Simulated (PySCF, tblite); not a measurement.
**C5H9FGeS: geometry, infrared bands and NMR shifts**

What infrared bands and NMR shifts should C5H9FGeS (`C=C(F)/C(C)=C\[S][GeH3]`) show?

The runs use tblite 0.8.0 and PySCF 2.14.0, with density-fitted response routines of our own; the level of theory stands in each step. All values are computed, except where a source is named. Atoms count from 0, in the outputs and in this text.

### Step 1. Starting geometry

17 atoms, charge 0, multiplicity 1; geometry from: force field or distance geometry start.

Bonds of the start (Å): C0–C1 1.31, C1–F2 1.37, C1–C3 1.46, C3–C4 1.48, C3–C5 1.33, C5–S6 1.79, S6–Ge7 2.23, C0–H8 1.07, C0–H9 1.09, C4–H10 1.11, C4–H11 1.10, C4–H12 1.12, C5–H13 1.09, Ge7–H14 1.54, Ge7–H15 1.55, Ge7–H16 1.54.

### Step 2. Geometry optimisation with GFN2-xTB

What the job is given:

```
{"job": {"kind": "relax", "xc": "GFN2-xTB", "basis": "xTB"}, "charge": 0, "multiplicity": 1}
C     -2.114500     1.154200     1.160600
C     -1.032600     0.981900     0.433300
F     -0.050000     1.931300     0.490100
C     -0.797600    -0.184900    -0.405300
C     -1.741800    -1.310200    -0.543200
C      0.350000    -0.256200    -1.078300
S      1.579700     1.045800    -0.970600
Ge     3.291100     0.202700     0.179900
H     -2.941200     0.480400     1.210700
H     -2.183800     2.065800     1.750700
H     -1.265800    -2.307400    -0.474300
H     -2.480000    -1.267000     0.269300
H     -2.242500    -1.314700    -1.545800
H      0.555600    -1.120300    -1.713000
H      4.505700     0.192900    -0.763900
H      2.957300    -1.274600     0.519800
H      3.603400     0.992300     1.470000
```

Launch:

```bash
$ OMP_NUM_THREADS=1 python probes_run.py task.json out
```

One launch serves the whole session: the jobs run in the order shown.

Standard output:

```text
step      E/eV     max force
  0    -684.01091    2.167
  1    -684.21113    1.688
  2    -684.38252    1.201
  3    -684.46896    0.887
  4    -684.51325    0.493
  5    -684.53916    0.408
  6    -684.56412    0.327
  7    -684.58074    0.278
  8    -684.59249    0.258
  9    -684.60183    0.207
 10    -684.61049    0.231
 11    -684.61729    0.233
 12    -684.62245    0.187
 13    -684.62738    0.190
 14    -684.63263    0.157
 15    -684.63771    0.172
 16    -684.64185    0.155
 17    -684.64513    0.141
 18    -684.64818    0.141
 19    -684.65103    0.123
 20    -684.65339    0.131
 21    -684.65515    0.103
 22    -684.65660    0.118
 23    -684.65813    0.110
 24    -684.65994    0.105
 25    -684.66206    0.146
 26    -684.66452    0.161
 27    -684.66746    0.138
 28    -684.67114    0.153
 29    -684.67614    0.180
 30    -684.68374    0.336
 31    -684.69453    0.464
 32    -684.70605    0.335
 33    -684.71746    0.258
 34    -684.72759    0.273
 35    -684.73329    0.448
 36    -684.73318    0.380
 37    -684.74406    0.196
 38    -684.74813    0.158
 39    -684.75604    0.225
 40    -684.76128    0.307
 41    -684.77006    0.331
 42    -684.77832    0.249
 43    -684.79040    0.220
 44    -684.79650    0.218
 45    -684.80341    0.227
 46    -684.81044    0.249
 47    -684.82119    0.225
 48    -684.83118    0.179
 49    -684.83454    0.123
 50    -684.83661    0.104
 51    -684.83811    0.118
 52    -684.83981    0.108
 53    -684.84147    0.072
 54    -684.84249    0.071
 55    -684.84328    0.070
 56    -684.84442    0.098
 57    -684.84576    0.111
 58    -684.84710    0.098
 59    -684.84823    0.095
 60    -684.84927    0.083
 61    -684.85015    0.078
 62    -684.85097    0.069
 63    -684.85170    0.062
 64    -684.85234    0.055
 65    -684.85302    0.068
 66    -684.85393    0.088
 67    -684.85500    0.095
 68    -684.85615    0.116
 69    -684.85719    0.113
 70    -684.85807    0.086
 71    -684.85894    0.071
 72    -684.85991    0.076
 73    -684.86105    0.108
 74    -684.86244    0.114
 75    -684.86388    0.090
 76    -684.86508    0.084
 77    -684.86598    0.066
 78    -684.86670    0.064
 79    -684.86746    0.067
 80    -684.86846    0.101
 81    -684.86981    0.121
 82    -684.87141    0.110
 83    -684.87302    0.097
 84    -684.87456    0.104
 85    -684.87616    0.125
 86    -684.87800    0.190
 87    -684.88092    0.236
 88    -684.88541    0.212
 89    -684.89204    0.143
 90    -684.89383    0.115
 91    -684.89617    0.090
 92    -684.89843    0.146
 93    -684.90060    0.104
 94    -684.90278    0.080
 95    -684.90401    0.085
 96    -684.90493    0.106
 97    -684.90654    0.100
 98    -684.90975    0.134
 99    -684.91715    0.268
100    -684.92837    0.347
101    -684.93377    0.419
102    -684.95457    0.566
103    -684.96752    0.380
104    -684.97553    0.249
105    -684.98284    0.288
106    -684.98611    0.106
107    -684.98697    0.117
108    -684.98913    0.093
109    -684.99034    0.086
110    -684.99267    0.116
111    -684.99447    0.132
112    -684.99575    0.103
113    -684.99662    0.069
114    -684.99715    0.066
115    -684.99764    0.051
116    -684.99813    0.050
117    -684.99878    0.054
118    -684.99925    0.070
119    -684.99979    0.069
120    -685.00041    0.074
121    -685.00114    0.073
122    -685.00180    0.062
123    -685.00228    0.060
124    -685.00265    0.044
125    -685.00306    0.048
126    -685.00356    0.058
127    -685.00415    0.083
128    -685.00479    0.089
129    -685.00548    0.073
130    -685.00622    0.069
131    -685.00703    0.088
132    -685.00781    0.086
133    -685.00833    0.059
134    -685.00855    0.097
135    -685.00891    0.042
136    -685.00916    0.036
137    -685.00946    0.047
138    -685.00980    0.068
139    -685.01022    0.064
140    -685.01076    0.068
141    -685.01146    0.072
142    -685.01231    0.080
143    -685.01329    0.103
144    -685.01445    0.115
145    -685.01547    0.076
146    -685.01649    0.071
147    -685.01712    0.046
148    -685.01769    0.056
149    -685.01818    0.062
150    -685.01902    0.064
151    -685.02104    0.085
152    -685.02166    0.083
153    -685.02279    0.089
154    -685.02416    0.138
155    -685.02512    0.093
156    -685.02591    0.104
157    -685.02668    0.067
158    -685.02703    0.044
159    -685.02728    0.030
160    -685.02744    0.021
161    -685.02759    0.026
162    -685.02774    0.022
163    -685.02789    0.025
164    -685.02802    0.028
165    -685.02812    0.032
166    -685.02825    0.028
167    -685.02841    0.031
168    -685.02865    0.040
169    -685.02891    0.033
170    -685.02907    0.060
171    -685.02931    0.048
172    -685.02951    0.038
173    -685.02974    0.036
174    -685.03001    0.041
175    -685.03023    0.044
176    -685.03045    0.041
177    -685.03065    0.043
178    -685.03089    0.047
179    -685.03124    0.067
180    -685.03189    0.081
181    -685.03285    0.093
182    -685.03404    0.116
183    -685.03485    0.113
184    -685.03624    0.105
185    -685.03716    0.065
186    -685.03805    0.076
187    -685.03868    0.061
188    -685.03949    0.060
189    -685.04026    0.075
190    -685.04109    0.080
191    -685.04188    0.066
192    -685.04258    0.050
193    -685.04309    0.049
194    -685.04312    0.054
195    -685.04358    0.037
196    -685.04371    0.029
197    -685.04386    0.028
198    -685.04395    0.033
199    -685.04403    0.027
200    -685.04413    0.021
201    -685.04420    0.017
202    -685.04424    0.013
203    -685.04429    0.013
204    -685.04433    0.015
205    -685.04438    0.013
206    -685.04441    0.010
207    -685.04443    0.008
```

Along the way: (not every step is listed)

```
step  energy from step 0 (eV)  largest force (eV/Å)
   0                   0.0000                2.1672
   1                  -0.2002                1.6883
   2                  -0.3716                1.2008
   3                  -0.4581                0.8867
   4                  -0.5023                0.4925
   5                  -0.5283                0.4082
   6                  -0.5532                0.3266
   7                  -0.5698                0.2779
   8                  -0.5816                0.2579
  27                  -0.6566                0.1382
  46                  -0.7995                0.2495
  65                  -0.8421                0.0683
  84                  -0.8637                0.1036
 103                  -0.9566                0.3795
 122                  -0.9909                0.0618
 141                  -1.0006                0.0716
 160                  -1.0165                0.0214
 179                  -1.0203                0.0669
 198                  -1.0330                0.0327
 202                  -1.0333                0.0127
 203                  -1.0334                0.0129
 204                  -1.0334                0.0149
 205                  -1.0335                0.0126
 206                  -1.0335                0.0103
 207                  -1.0335                0.0077
```

Distances of close pairs at the start and the end, largest changes first:

```
   bond  before (Å)  after (Å)  change (Å)
Ge7–H15       1.552      1.501      -0.052
Ge7–H16       1.544      1.495      -0.049
  C5–S6       1.794      1.749      -0.045
 C4–H12       1.121      1.088      -0.032
Ge7–H14       1.538      1.506      -0.032
  C3–C4       1.475      1.507      +0.032
 C4–H10       1.107      1.086      -0.021
  C0–C1       1.315      1.329      +0.014
```

The final coordinates are the input of the step that follows.

### Step 3. Harmonic vibrations with GFN2-xTB

What the job is given:

```
{"job": {"kind": "ir", "xc": "GFN2-xTB", "basis": "xTB"}, "charge": 0, "multiplicity": 1}
C     -1.503353     0.915324     1.373424
C     -0.628389     0.693616     0.398271
F      0.368335     1.624572     0.245748
C     -0.612405    -0.384177    -0.569059
C     -1.896932    -1.166217    -0.667431
C      0.406736    -0.719758    -1.377183
S      2.059310    -0.178395    -1.564859
Ge     2.817283     0.607770     0.373765
H     -2.307928     0.237648     1.576595
H     -1.410639     1.785265     1.997868
H     -1.865896    -1.847609    -1.512402
H     -2.053340    -1.752120     0.237353
H     -2.743405    -0.493447    -0.789978
H      0.230768    -1.496857    -2.108977
H      4.227835     0.081259     0.415051
H      2.049024     0.004806     1.513210
H      2.855999     2.100351     0.448693
```

Standard output:

```text
mode    cm-1     km/mol
  1      38.7      1.33
  2      44.5      0.88
  3     150.3      4.49
  4     172.1      7.85
  5     183.3      0.56
  6     218.4      1.41
  7     272.6      0.84
  8     289.4      1.58
  9     312.5      3.50
 10     357.8      3.61
 11     380.7     22.91
 12     433.1      4.68
 13     494.5     57.89
 14     534.6     19.83
 15     553.2     35.07
 16     602.4      6.14
 17     688.7      1.35
 18     719.5     45.78
 19     737.5    465.46
 20     805.6     30.01
 21     838.4    133.99
 22     848.6     43.31
 23     852.6     17.77
 24     871.2    124.50
 25     918.2     22.17
 26    1028.5     21.97
 27    1037.7     26.82
 28    1099.4     48.43
 29    1214.7     14.82
 30    1326.8     21.93
 31    1377.6      1.45
 32    1403.4      5.54
 33    1478.3      7.01
 34    1486.3      5.35
 35    1609.1    101.63
 36    1659.6    122.44
 37    1920.0     95.69
 38    2004.8    380.87
 39    2042.0    405.70
 40    3006.5     20.64
 41    3025.5     19.06
 42    3050.9      0.93
 43    3057.8     23.18
 44    3139.7      1.61
 45    3188.4      7.10
```

Which atoms move in the most intense modes:

```
cm⁻¹  km/mol                         atoms
 738   465.5  H15 37 %, H16 32 %, H14 26 %
 838   134.0  H15 53 %, H16 25 %, H14 17 %
 871   124.5  H14 45 %, H16 39 %, H15 12 %
1609   101.6              C3 55 %, C5 39 %
1660   122.4              C1 54 %, C0 40 %
1920    95.7  H14 46 %, H15 38 %, H16 15 %
2005   380.9            H14 51 %, H15 42 %
2042   405.7            H16 79 %, H15 18 %
```

### Step 4. Shielding tensors: PBE0/pcSseg-1

Settings changed since step 3:

```diff
@@ -1,2 +1,2 @@
-{"job": {"kind": "ir", "xc": "GFN2-xTB", "basis": "xTB"}, "charge": 0, "multiplicity": 1}
+{"job": {"kind": "nmr", "xc": "PBE0", "basis": "pcSseg-1"}, "charge": 0, "multiplicity": 1}
 C     -1.503353     0.915324     1.373424
```

Method: GIAO PBE0/pcSseg-1 NMR shielding, non-relativistic, gas phase.

Standard output:

```text
coarse grid: 67184 points
cycle   1  E = -2769.8529489307  dE =  3.274e-01  |g| = 9.820e-01  |ddm| = 4.001e+00
cycle   2  E = -2769.8084973405  dE =  4.445e-02  |g| = 1.070e+00  |ddm| = 1.176e+00
cycle   3  E = -2769.9412744065  dE = -1.328e-01  |g| = 1.429e-01  |ddm| = 7.355e-01
cycle   4  E = -2769.9445991575  dE = -3.325e-03  |g| = 7.230e-02  |ddm| = 1.699e-01
cycle   5  E = -2769.9457271996  dE = -1.128e-03  |g| = 1.144e-02  |ddm| = 7.203e-02
cycle   6  E = -2769.9457562506  dE = -2.905e-05  |g| = 3.894e-03  |ddm| = 1.513e-02
cycle   7  E = -2769.9457590944  dE = -2.844e-06  |g| = 1.018e-03  |ddm| = 4.123e-03
final grid: 140776 points
cycle   8  E = -2769.9457577143  dE =  7.373e-08  |g| = 1.460e-03  |ddm| = 4.637e-03
cycle   9  E = -2769.9457571057  dE =  6.087e-07  |g| = 2.268e-03  |ddm| = 3.732e-03
cycle  10  E = -2769.9457581266  dE = -1.021e-06  |g| = 2.263e-04  |ddm| = 2.247e-03
cycle  11  E = -2769.9457581392  dE = -1.251e-08  |g| = 4.735e-05  |ddm| = 2.282e-04
cycle  12  E = -2769.9457581396  dE = -4.907e-10  |g| = 8.930e-06  |ddm| = 5.182e-05
converged SCF energy = -2769.9457581396

GIAO shielding tensors (ppm)
atom      isotropic    diamagn.    paramagn.     s11        s22        s33       span
  0 C       87.785     259.063    -171.278     -4.315    103.509    164.161    168.476
  1 C       12.181     248.624    -236.443    -90.019     60.161     66.401    156.420
  2 F      268.384     480.481    -212.096    169.703    275.963    359.487    189.784
  3 C       57.332     262.846    -205.514    -47.148     66.666    152.478    199.627
  4 C      161.331     246.105     -84.773    140.793    156.712    186.488     45.695
  5 C       50.681     256.211    -205.530    -39.190     54.226    137.007    176.197
  6 S      585.837    1056.915    -471.079    395.491    562.991    799.027    403.536
  7 Ge    1499.610    2756.617   -1257.006   1368.390   1489.981   1640.461    272.071
  8 H       27.080      32.498      -5.418     24.370     25.478     31.392      7.022
  9 H       26.633      30.607      -3.974     23.862     24.948     31.089      7.226
 10 H       29.940      29.359       0.581     25.563     29.365     34.891      9.328
 11 H       29.603      29.630      -0.027     26.013     27.632     35.164      9.151
 12 H       29.844      28.961       0.883     26.003     28.019     35.510      9.507
 13 H       25.359      31.941      -6.581     19.874     24.663     31.541     11.667
 14 H       27.386      28.584      -1.198     19.859     22.472     39.828     19.969
 15 H       27.138      30.174      -3.036     20.382     24.252     36.780     16.398
 16 H       26.977      29.703      -2.726     19.942     22.750     38.238     18.296
```

It took 47 s on 1 thread of Arm Neoverse V1, shared host; peak memory 0.93 GiB.

Shifts follow as δ = σ(reference) − σ, with reference shieldings (ppm) from runs at the same level and on the same kind of geometry: 1H TMS 31.72, 13C TMS 186.9, 19F CFCl3 170.9, 33S CS2 504, 73Ge GeMe4 1331. The references are single molecules in the gas phase, so shifts against H2O, NH3, PH3, H3PO4 or CFCl3 are not on the usual liquid scales and can be off by tens of ppm. Atoms listed in one row are averaged.

```
        atoms                           environment  σ (ppm)  δ (ppm)
           C1       fully substituted alkene carbon     12.2    174.7
           C5                             alkene CH     50.7    136.2
           C3       fully substituted alkene carbon     57.3    129.6
           C0                  terminal =CH2 carbon     87.8     99.1
           C4                 allylic methyl carbon    161.3     25.6
          H13              hydrogen on an alkene CH    25.36     6.36
           H9    hydrogen on a terminal =CH2 carbon    26.63     5.08
           H8    hydrogen on a terminal =CH2 carbon    27.08     4.64
H14, H15, H16   hydrogen on a germanium bonded to S    27.17     4.55
H10, H11, H12  hydrogen on an allylic methyl carbon    29.80     1.92
           F2                      vinylic fluorine    268.4    -97.4
           S6                sulfur bonded to C, Ge      586      -82
          Ge7            germanium bonded to S, 3 H     1500     -169
```

The run also stored atomic charges by several schemes (e):

```
atoms  Mulliken    IAO  Hirshfeld  ESP fit
   C0     -0.17  -0.38      -0.13    -0.63
   C1      0.22   0.28       0.09     0.32
   F2     -0.31  -0.28      -0.05    -0.18
   C3     -0.35  -0.05      -0.02     0.17
   C4     -0.15  -0.41      -0.11    -0.53
   C5     -0.15  -0.26      -0.06    -0.32
   S6     -0.11  -0.08      -0.08    -0.20
  Ge7      0.19   0.46       0.27     0.31
```

Mayer bond orders: C0–C1 1.90, C1–F2 0.88, C1–C3 1.06, C3–C4 1.07, C3–C5 1.71, C5–S6 1.12, S6–Ge7 0.93.

### Step 5. Results

| quantity | value |
| --- | --- |
| strongest single infrared mode (GFN2-xTB) | 738 cm⁻¹, 465 km/mol |
| zero-point energy (GFN2-xTB) | 73.6 kcal/mol |
| 13C shifts against TMS (PBE0/pcSseg-1) | 174.7, 136.2, 129.6, 99.1, 25.6 ppm |
| 1H shifts against TMS (PBE0/pcSseg-1, means over atoms taken as alike) | 6.36, 5.08, 4.64, 4.55, 1.92 ppm |
| 19F shifts against CFCl3 (PBE0/pcSseg-1) | -97.4 ppm |
| 33S shifts against CS2 (PBE0/pcSseg-1) | -82 ppm |
| 73Ge shifts against GeMe4 (PBE0/pcSseg-1) | -169 ppm |

**Reading.** Over 207 steps the energy fell by 1.034 eV; of the close pairs, Ge7–H15 changed most, 1.552 to 1.501 Å. No mode is imaginary among the 45: a minimum at this level. The strongest single mode, at 738 cm⁻¹, is spread over several atoms, H15, H16, H14 among them. GFN2-xTB is a fitted tight-binding method: band positions and strengths are rough. Its intensities can rank the bands wrongly. The most deshielded hydrogen is H13 (hydrogen on an alkene CH), at 6.36 ppm: a vinylic proton, deshielded by the sp2 carbon and the C=C anisotropy. At PBE0/pcSseg-1: The widest tensor belongs to S6: span 404 ppm, with a paramagnetic part of -471 ppm. Spin-orbit coupling is left out, which matters for shieldings and couplings at and beside the heavy atoms.
